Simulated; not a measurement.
# MoCl6: the cost of one run

Program: an electronic-structure code. Level of theory: DFT PBE, scalar-relativistic, plane waves, PAW. These are calculated values, not measurements.

### Step 1. The structure to begin with

The structure is trigonal, space group P-31m (No. 162). The conventional cell has a = 6.173 Å, b = 6.173 Å, c = 5.666 Å, α = 90.00°, β = 90.00°, γ = 120.00°. Around Mo (site symmetry -3m) lie 6 Cl at 2.29 Å. Cl (site symmetry m) is surrounded by 1 Mo at 2.29 Å.

As a file:

```cif
data_structure
_symmetry_space_group_name_H-M 'P 1'
_symmetry_Int_Tables_number 1
_cell_length_a 6.1735
_cell_length_b 6.1735
_cell_length_c 5.6659
_cell_angle_alpha 90.000
_cell_angle_beta 90.000
_cell_angle_gamma 120.000
_cell_volume 187.01
loop_
_atom_site_label
_atom_site_type_symbol
_atom_site_fract_x
_atom_site_fract_y
_atom_site_fract_z
_atom_site_occupancy
Mo1 Mo 0.00000 0.00000 0.50000 1
Cl1 Cl 0.30361 0.30361 0.26629 1
Cl2 Cl 0.00000 0.69639 0.26629 1
Cl3 Cl 0.69639 0.00000 0.26629 1
Cl4 Cl 0.00000 0.30361 0.73371 1
Cl5 Cl 0.30361 0.00000 0.73371 1
Cl6 Cl 0.69639 0.69639 0.73371 1
```

The start is a polymorph listed in a database, not an invented cell.

### Step 2. The guess as it stands, on a coarse mesh

The input, input.yaml:

```yaml
crystal:
  lattice:
    - [6.17347628, 0.0, 0.0]
    - [-3.08673814, 5.34638729, 0.0]
    - [0.0, 0.0, 5.6659193]
  atoms:
    - { symbol: Mo, position: [0.0, 0.0, 0.5], spin: 1.0 }
    - { symbol: Cl, position: [0.30360714, 0.30360714, 0.26628798] }
    - { symbol: Cl, position: [0.0, 0.69639286, 0.26628798] }
    - { symbol: Cl, position: [0.69639286, 0.0, 0.26628798] }
    - { symbol: Cl, position: [0.0, 0.30360714, 0.73371202] }
    - { symbol: Cl, position: [0.30360714, 0.0, 0.73371202] }
    - { symbol: Cl, position: [0.69639286, 0.69639286, 0.73371202] }
basis:
  ecutwfc: 420
kpoints:
  mp_grid: { grid: [3, 3, 4] }
hamiltonian:
  xc: pbe
scf:
  occupations: { method: gaussian, width: 0.1 }
  lower_state_search: "off"
output:
  forces: true
  stress: true
  eigenvalues: true
  populations: true
magnetization:
  spin_polarized: true
```

Command:

```console
$ dft run input.yaml --threads 1 --pin off --max-ram 2560MiB --backend cpu --events-out ev --progress --plain --runs-dir out
```

**Question.** How long does this run take on 1 thread of Intel Xeon at 2.50GHz (Skylake/Cascade Lake), shared host, and how much memory does it need?

About 30 s, with a peak of 0.5 GiB.
